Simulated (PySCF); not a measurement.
# C8H12: a tour of settings, part 2 of 3

PySCF 2.14.0. Atoms count from 0.

### 4 J couplings: OPBE/6-311G**

Job settings and geometry (Å):

```
{"job": {"kind": "j", "xc": "OPBE", "basis": "6-311G**"}, "charge": 0, "multiplicity": 1}
C      2.630339     0.877201     0.517015
C      1.810550    -0.396622     0.356710
C      0.638322    -0.219702    -0.619167
C     -0.118812    -1.492719    -0.851925
C     -1.406811    -1.317341    -0.542700
C     -1.616714     0.051354    -0.090793
C     -2.947017     0.577983     0.324199
C     -0.441568     0.695502    -0.126447
H      2.024138     1.675434     0.936650
H      3.017322     1.207835    -0.444824
H      3.472437     0.702852     1.183106
H      1.414677    -0.706179     1.326073
H      2.453820    -1.197687    -0.014826
H      1.039698     0.153791    -1.569085
H      0.351748    -2.390174    -1.210266
H     -2.194017    -2.048295    -0.606076
H     -3.665066     0.471198    -0.488748
H     -2.878762     1.628762     0.595778
H     -3.325871     0.017420     1.179070
H     -0.263561     1.720064     0.143221
```

With the program's defaults for keys left out, this is: OPBE/6-311G** indirect spin-spin coupling, non-relativistic, gas phase.

Standard output:

```text
coarse grid: 16128 points
cycle   1  E = -311.9182920948  dE =  7.651e-01  |g| = 6.173e-01  |ddm| = 3.600e+00
cycle   2  E = -311.8132379726  dE =  1.051e-01  |g| = 8.863e-01  |ddm| = 1.494e+00
cycle   3  E = -312.0290714401  dE = -2.158e-01  |g| = 8.448e-02  |ddm| = 9.785e-01
cycle   4  E = -312.0295547082  dE = -4.833e-04  |g| = 7.163e-02  |ddm| = 1.467e-01
cycle   5  E = -312.0308535696  dE = -1.299e-03  |g| = 2.358e-02  |ddm| = 7.596e-02
cycle   6  E = -312.0309912977  dE = -1.377e-04  |g| = 5.178e-03  |ddm| = 2.084e-02
cycle   7  E = -312.0309973215  dE = -6.024e-06  |g| = 9.385e-04  |ddm| = 4.243e-03
final grid: 154128 points
cycle   8  E = -311.9916990870  dE = -2.738e-04  |g| = 9.209e-03  |ddm| = 9.419e-02
cycle   9  E = -311.9916709979  dE =  2.809e-05  |g| = 1.392e-02  |ddm| = 2.237e-02
cycle  10  E = -311.9917212778  dE = -5.028e-05  |g| = 2.633e-03  |ddm| = 1.305e-02
cycle  11  E = -311.9917230879  dE = -1.810e-06  |g| = 7.288e-04  |ddm| = 2.787e-03
cycle  12  E = -311.9917232140  dE = -1.261e-07  |g| = 2.459e-04  |ddm| = 6.755e-04
cycle  13  E = -311.9917232278  dE = -1.384e-08  |g| = 5.469e-05  |ddm| = 2.125e-04
cycle  14  E = -311.9917232282  dE = -3.797e-10  |g| = 3.641e-05  |ddm| = 6.957e-05
cycle  15  E = -311.9917232285  dE = -3.270e-10  |g| = 1.313e-05  |ddm| = 4.217e-05
converged SCF energy = -311.9917232285

Indirect spin-spin couplings (Hz)
  i      j    bonds     total        FC       PSO       DSO        SD
  0 C    1 C    1     24.137    24.284    -0.332     0.185         -
  0 C    2 C    2     -0.967    -0.822    -0.179     0.034         -
  0 C    3 C    3      4.227     4.245     0.035    -0.053         -
  0 C    4 C    4      0.423     0.429     0.052    -0.058         -
  0 C    5 C    4     -0.166    -0.163     0.039    -0.041         -
  0 C    7 C    3      0.987     1.026    -0.068     0.030         -
  0 C    8 H    1    102.749   100.969     1.083     0.697         -
  0 C    9 H    1    101.911   100.097     1.133     0.681         -
  0 C   10 H    1    101.271    99.458     1.172     0.642         -
  0 C   11 H    2     -3.269    -3.226     0.128    -0.172         -
  0 C   12 H    2     -3.615    -3.553     0.123    -0.184         -
  0 C   13 H    3      3.400     3.384    -0.070     0.087         -
  0 C   14 H    4     -0.309    -0.269     0.185    -0.224         -
  0 C   15 H    5      0.537     0.581     0.222    -0.265         -
  0 C   19 H    4      0.249     0.218    -0.144     0.175         -
  1 C    2 C    1     23.036    23.140    -0.370     0.267         -
  1 C    3 C    2     -0.396    -0.249    -0.189     0.042         -
  1 C    4 C    3      1.554     1.491     0.104    -0.041         -
  1 C    5 C    3      1.467     1.433     0.066    -0.032         -
  1 C    6 C    4     -0.445    -0.435     0.034    -0.044         -
  1 C    7 C    2     -1.400    -1.208    -0.233     0.042         -
  1 C    8 H    2     -4.852    -4.839     0.124    -0.137         -
  1 C    9 H    2     -4.677    -4.662     0.137    -0.152         -
  1 C   10 H    2     -2.754    -2.736     0.151    -0.169         -
  1 C   11 H    1    108.704   107.137     0.619     0.948         -
  1 C   12 H    1    105.783   104.126     0.734     0.922         -
  1 C   13 H    2     -7.347    -7.383     0.045    -0.008         -
  1 C   14 H    3      1.150     1.162    -0.016     0.004         -
  1 C   15 H    4     -0.775    -0.733     0.247    -0.290         -
  1 C   16 H    5      0.912     0.954     0.182    -0.224         -
  1 C   18 H    5      1.838     1.866     0.095    -0.123         -
  1 C   19 H    3      0.843     0.884    -0.020    -0.022         -
  2 C    3 C    1     30.138    31.677    -1.818     0.278         -
  2 C    4 C    2      4.806     5.145    -0.362     0.023         -
  2 C    5 C    2      6.059     6.365    -0.345     0.039         -
  2 C    6 C    3      3.930     4.005    -0.010    -0.065         -
  2 C    7 C    1     32.720    34.239    -1.807     0.288         -
  2 C    8 H    3      1.367     1.382    -0.116     0.100         -
  2 C    9 H    3      2.797     2.772    -0.113     0.137         -
  2 C   10 H    3      8.686     8.775     0.259    -0.347         -
  2 C   11 H    2     -3.840    -3.888    -0.013     0.060         -
  2 C   12 H    2     -3.778    -3.791    -0.027     0.040         -
  2 C   13 H    1    104.685   102.814     0.630     1.241         -
  2 C   14 H    2      5.493     5.770    -0.078    -0.199         -
  2 C   15 H    3      8.364     8.542     0.303    -0.481         -
  2 C   16 H    4     -1.002    -0.933     0.175    -0.245         -
  2 C   17 H    4     -0.353    -0.304     0.166    -0.214         -
  2 C   18 H    4     -1.050    -0.980     0.177    -0.248         -
  2 C   19 H    2      5.647     5.906    -0.089    -0.170         -
  3 C    4 C    1     63.153    70.722    -7.804     0.234         -
  3 C    5 C    2      5.431     5.528    -0.119     0.021         -
  3 C    6 C    3      3.277     3.246     0.110    -0.079         -
  3 C    7 C    2      3.159     3.568    -0.443     0.034         -
  3 C    8 H    4     -0.365    -0.306     0.164    -0.222         -
  3 C    9 H    4     -0.246    -0.206     0.129    -0.169         -
  3 C   10 H    4      0.536     0.565     0.217    -0.247         -
  3 C   11 H    3      1.085     1.039    -0.083     0.128         -
  3 C   12 H    3      2.802     2.850    -0.216     0.168         -
  3 C   13 H    2     -4.687    -4.615    -0.071    -0.000         -
  3 C   14 H    1    138.436   137.320     0.170     0.947         -
  3 C   15 H    2      2.467     3.969    -1.030    -0.471         -
  3 C   16 H    4     -0.814    -0.742     0.181    -0.254         -
  3 C   17 H    4      0.330     0.451     0.219    -0.340         -
  3 C   18 H    4     -0.831    -0.756     0.182    -0.256         -
  3 C   19 H    3      5.368     5.585     0.278    -0.495         -
  4 C    5 C    1     43.251    45.665    -2.697     0.283         -
  4 C    6 C    2      4.128     4.280    -0.145    -0.006         -
  4 C    7 C    2      7.358     7.428    -0.084     0.014         -
  4 C   10 H    5      0.265     0.321     0.191    -0.247         -
  4 C   11 H    4     -0.167    -0.131    -0.037     0.001         -
  4 C   12 H    4     -0.323    -0.275     0.191    -0.239         -
  4 C   13 H    3      1.863     2.115     0.067    -0.320         -
  4 C   14 H    2      3.236     4.709    -1.002    -0.471         -
  4 C   15 H    1    132.395   131.173     0.267     0.954         -
  4 C   16 H    3      1.946     2.019    -0.102     0.028         -
  4 C   17 H    3      7.167     7.274     0.299    -0.406         -
  4 C   18 H    3      1.808     1.888    -0.094     0.014         -
  4 C   19 H    3      8.791     9.056     0.267    -0.532         -
  5 C    6 C    1     35.513    36.370    -1.090     0.233         -
  5 C    7 C    1     65.482    72.822    -7.616     0.277         -
  5 C   11 H    4     -0.157    -0.132    -0.069     0.044         -
  5 C   13 H    3      2.196     2.422     0.046    -0.271         -
  5 C   14 H    3      9.558     9.807     0.251    -0.500         -
  5 C   15 H    2      4.028     4.496    -0.240    -0.228         -
  5 C   16 H    2     -7.379    -7.377     0.031    -0.033         -
  5 C   17 H    2     -4.949    -4.709    -0.182    -0.059         -
  5 C   18 H    2     -7.448    -7.457     0.041    -0.032         -
  5 C   19 H    2      2.958     4.423    -1.111    -0.355         -
  6 C    7 C    2      2.689     3.044    -0.326    -0.030         -
  6 C   12 H    5      0.356     0.393     0.210    -0.247         -
  6 C   13 H    4     -0.835    -0.777     0.218    -0.276         -
  6 C   14 H    4      0.209     0.271     0.289    -0.351         -
  6 C   15 H    3      1.244     1.255     0.008    -0.019         -
  6 C   16 H    1    102.293   100.436     1.175     0.681         -
  6 C   17 H    1    103.219   101.434     1.103     0.682         -
  6 C   18 H    1    102.069   100.208     1.178     0.682         -
  6 C   19 H    3      3.220     3.334    -0.049    -0.065         -
  7 C    8 H    4      0.153     0.088    -0.292     0.357         -
  7 C    9 H    4     -0.192    -0.143    -0.039    -0.010         -
  7 C   10 H    4     -0.163    -0.125     0.181    -0.218         -
  7 C   11 H    3      2.257     2.193    -0.118     0.182         -
  7 C   12 H    3      5.916     6.013     0.272    -0.369         -
  7 C   13 H    2     -4.434    -4.385    -0.075     0.025         -
  7 C   14 H    3      4.231     4.469     0.257    -0.495         -
  7 C   15 H    3      6.149     6.395     0.296    -0.542         -
  7 C   16 H    3      4.196     4.310     0.212    -0.326         -
  7 C   17 H    3      4.282     4.572    -0.384     0.094         -
  7 C   18 H    3      4.056     4.172     0.197    -0.313         -
  7 C   19 H    1    136.879   135.591     0.245     1.043         -
  8 H    9 H    2    -11.794   -11.639     2.341    -2.496         -
  8 H   10 H    2    -12.750   -12.573     2.417    -2.593         -
  8 H   11 H    3      3.484     3.560     0.212    -0.289         -
  8 H   12 H    3     11.278    11.729     2.323    -2.775         -
  8 H   13 H    4     -0.338    -0.258     0.244    -0.325         -
  8 H   19 H    5      0.434     0.036    -2.064     2.462         -
  9 H   10 H    2    -12.531   -12.347     2.457    -2.641         -
  9 H   11 H    3     10.915    11.362     2.320    -2.768         -
  9 H   12 H    3      2.777     2.883     0.387    -0.494         -
 10 H   11 H    3      2.487     2.601     0.341    -0.455         -
 10 H   12 H    3      3.273     3.373     0.283    -0.383         -
 10 H   13 H    4     -0.267    -0.052     1.167    -1.382         -
 10 H   14 H    5     -0.178    -0.065     0.716    -0.829         -
 11 H   12 H    2    -11.972   -11.878     1.879    -1.973         -
 11 H   13 H    3      9.464     9.867     2.202    -2.605         -
 11 H   14 H    4     -0.178    -0.094     0.345    -0.429         -
 11 H   16 H    6     -0.231    -0.101     0.650    -0.781         -
 11 H   18 H    6     -0.158    -0.136    -0.071     0.049         -
 11 H   19 H    4     -0.211    -0.138     0.190    -0.263         -
 12 H   13 H    3      2.958     2.988     0.171    -0.202         -
 12 H   18 H    6      0.208     0.339     0.635    -0.765         -
 12 H   19 H    4     -0.577    -0.315     1.375    -1.637         -
 13 H   14 H    3      1.036     1.143     0.588    -0.695         -
 13 H   15 H    4     -2.001    -1.648     1.426    -1.779         -
 13 H   16 H    5      3.004     3.155     0.616    -0.768         -
 13 H   17 H    5     -0.172    -0.030     0.692    -0.833         -
 13 H   18 H    5      1.778     2.000     1.078    -1.300         -
 13 H   19 H    3      1.286     1.380     0.506    -0.599         -
 14 H   15 H    3      4.438     4.853     0.577    -0.992         -
 14 H   16 H    5      0.318     0.511     0.879    -1.071         -
 14 H   17 H    5      0.342     0.588     1.155    -1.402         -
 14 H   18 H    5      0.317     0.512     0.887    -1.082         -
 14 H   19 H    4      1.660     2.009     1.726    -2.075         -
 15 H   16 H    4     -0.298    -0.354    -0.385     0.441         -
 15 H   17 H    4     -0.537    -0.283     1.367    -1.621         -
 15 H   18 H    4     -0.323    -0.364    -0.321     0.363         -
 15 H   19 H    4      0.583     1.000     1.695    -2.113         -
 16 H   17 H    2    -12.266   -12.086     2.448    -2.629         -
 16 H   18 H    2    -15.799   -15.668     2.414    -2.545         -
 16 H   19 H    4     -2.502    -2.282     0.945    -1.165         -
 17 H   18 H    2    -12.387   -12.208     2.448    -2.627         -
 17 H   19 H    4     -0.182    -0.320    -1.049     1.187         -
 18 H   19 H    4     -2.627    -2.414     0.899    -1.112         -
```

Wall time 53 s (1 thread of Arm Neoverse V1, shared host); peak memory 0.72 GiB.

This basis has no tight s functions, so the Fermi-contact terms are rough.

A choice of the couplings up to four bonds, sorted by the number of bonds, with means over like pairs; isotopes 13C, 1H:

```tsv
pair	bonds	J (Hz)	Fermi contact (Hz)	dihedral (°)
C3–H14	1	138.4	137.3	–
C7–H19	1	136.9	135.6	–
C4–H15	1	132.4	131.2	–
C1–H11	1	108.7	107.1	–
C1–H12	1	105.8	104.1	–
C2–H13	1	104.7	102.8	–
C6–H16	1	102.5	100.7	–
C0–H8	1	102.0	100.2	–
C5–C7	1	65.5	72.8	–
H16–H17	2	-13.5	-13.3	–
H8–H9	2	-12.4	-12.2	–
H11–H12	2	-12.0	-11.9	–
C4–C7	2	7.4	7.4	–
C1–H13	2	-7.3	-7.4	–
C5–H16	2	-6.6	-6.5	–
C2–C5	2	6.1	6.4	–
C2–H19	2	5.6	5.9	–
C2–H14	2	5.5	5.8	–
C5–H14	3	9.6	9.8	180
H11–H13	3	9.5	9.9	176
C4–H19	3	8.8	9.1	180
C2–H15	3	8.4	8.5	-180
C7–H15	3	6.1	6.4	180
C7–H12	3	5.9	6.0	171
H8–H12	3	5.8	6.0	–
H8–H11	3	5.6	5.8	–
C3–H19	3	5.4	5.6	-180
H13–H15	4	-2.0	-1.6	–
H16–H19	4	-1.8	-1.7	–
H14–H19	4	1.7	2.0	–
```

The spin-dipole term was not solved, so all couplings lack that part.

[end of part 2 of 3]
